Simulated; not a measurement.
# V3S: a trial structure relaxed

Aim: relax V3S from this start, ReO3 type (Pm-3m, No. 221), and see where it ends.

Program: an electronic-structure code. Level of theory: DFT PBE, scalar-relativistic, plane waves, PAW. These are calculated values, not measurements.

### Step 1. The system as given

It takes space group Pm-3m (No. 221, cubic). Conventional cell: a = 3.835 Å, b = 3.835 Å, c = 3.835 Å, α = 90.00°, β = 90.00°, γ = 90.00°. Around V (site symmetry 4/mmm) lie 2 S at 1.92 Å. Around S (site symmetry m-3m) lie 6 V at 1.92 Å.

As a file:

```
V S
1.0
     3.83528    0.00000    0.00000
     0.00000    3.83528    0.00000
     0.00000    0.00000    3.83528
V S
3 1
Direct
  0.50000 0.00000 0.00000
  0.00000 0.50000 0.00000
  0.00000 0.00000 0.50000
  0.00000 0.00000 0.00000
```

### Step 2. Probe: one point at the start

File input.yaml:

```yaml
crystal:
  lattice:
    - [3.8352771551, 0.0, 0.0]
    - [0.0, 3.8352771551, 0.0]
    - [0.0, 0.0, 3.8352771551]
  atoms:
    - { symbol: V, position: [0.5, 0.0, 0.0], spin: 2.0 }
    - { symbol: V, position: [0.0, 0.5, 0.0], spin: 2.0 }
    - { symbol: V, position: [0.0, 0.0, 0.5], spin: 2.0 }
    - { symbol: S, position: [0.0, 0.0, 0.0] }
basis:
  ecutwfc: 420
kpoints:
  mp_grid: { grid: [6, 6, 6] }
hamiltonian:
  xc: pbe
scf:
  occupations: { method: gaussian, width: 0.1 }
  lower_state_search: "off"
output:
  forces: true
  stress: true
  eigenvalues: true
  populations: true
magnetization:
  spin_polarized: true
```

Run with:

```bash
> dft run input.yaml --threads 1 --pin off --max-ram 2560MiB --backend cpu --events-out ev --progress --plain --runs-dir out
```

Log, shortened:

```text
Warning: RAYON_NUM_THREADS=1 ignored (pool sized by the plan → 1); use --threads N
[...]
Pseudopotentials: kind: paw
Pseudopotential: V, paw, valence charge 13, recommended cutoff 420 eV (normal), V.paw
Pseudopotential: S, paw, valence charge 6, recommended cutoff 420 eV (normal), S.paw
Functional definition: PBE
[...]
Crystal: 4 atoms, lattice volume = 56.414 Å³
Basis set: ecut = 420 eV, 1141 PW (Γ), exchange–correlation on 54×54×54 points (8 copies of the dense FFT grid, shifted against one another)
Bands: 31, of which v1, the nominal top of the filled ones, is band 23 counted from 1 (22 counted from 0)
Symmetry: 48 space group operations
Space group: Pm-3m (ITA 221), of the structure as read, at distance tolerance 3.8e-5 Å
Magnetic group: BNS 221.92 (UNI 1594), of the structure as read, at distance tolerance 3.8e-5 Å
k-points: 20 of 216
[...]
WARN: the starting moments were not kept: the SCF closed with an absolute magnetisation of 8.1e-5 μB, where they sum to 6 μB in size (3 sites). That is at most 0.1 of that sum. Measured as dr2_m measures the in/out step, that magnetisation stands 1.4e-9 eV from none, at or under the [...]
Free energy (F): -9631.351196 eV
[...]
E sigma→0 (E₀):  -9631.334644 eV
Entropy (-TS):   -0.033104 eV (-8.276 meV/atom)
Fermi energy:    14.320654 eV
[...]
--- Forces (eV/Å), atoms counted from 1 ---
  atom   1  V     -0.00000000    -0.00000000     0.00000000
  atom   2  V      0.00000000     0.00000000    -0.00000000
  atom   3  V      0.00000000     0.00000000     0.00000000
  atom   4  S     -0.00000000    -0.00000000     0.00000000
[...]
--- Stress (GPa, compression-positive) ---
       78.558295      -0.000000      -0.000000
        0.000000      78.558295       0.000000
       -0.000000       0.000000      78.558295
  P = ⅓ Tr σ = 78.5583 GPa (785.583 kbar)
--- Band table (eV; the first three rows and the last of 40) ---
[...]
--- Löwdin populations: 4 sites ---
  site symbol       q [e]    m [muB]
     0      V     12.9273     0.0000
     1      V     12.9273     0.0000
     2      V     12.9273     0.0000
     3      S      5.4787    -0.0000
  spilling = 0.016433 (of n_electrons = 45.000000)
```

It took 12 s on 1 thread of Arm Neoverse V2, shared host; peak memory 0.34 GiB.

Per atom:

| atom | Löwdin electrons |
| --- | --- |
| V1 | 12.93 |
| V2 | 12.93 |
| V3 | 12.93 |
| S4 | 5.48 |

The Löwdin counts miss 0.74 of the 45 electrons, which the atomic orbitals do not span, so they are no charges.

Read-out: pressure 78.6 GPa, largest force 0.00 eV/Å, gap on this mesh none (metal). With stress or forces this large, a rough relaxation on a coarse mesh goes ahead of the careful one.

[end of part 1 of 3]
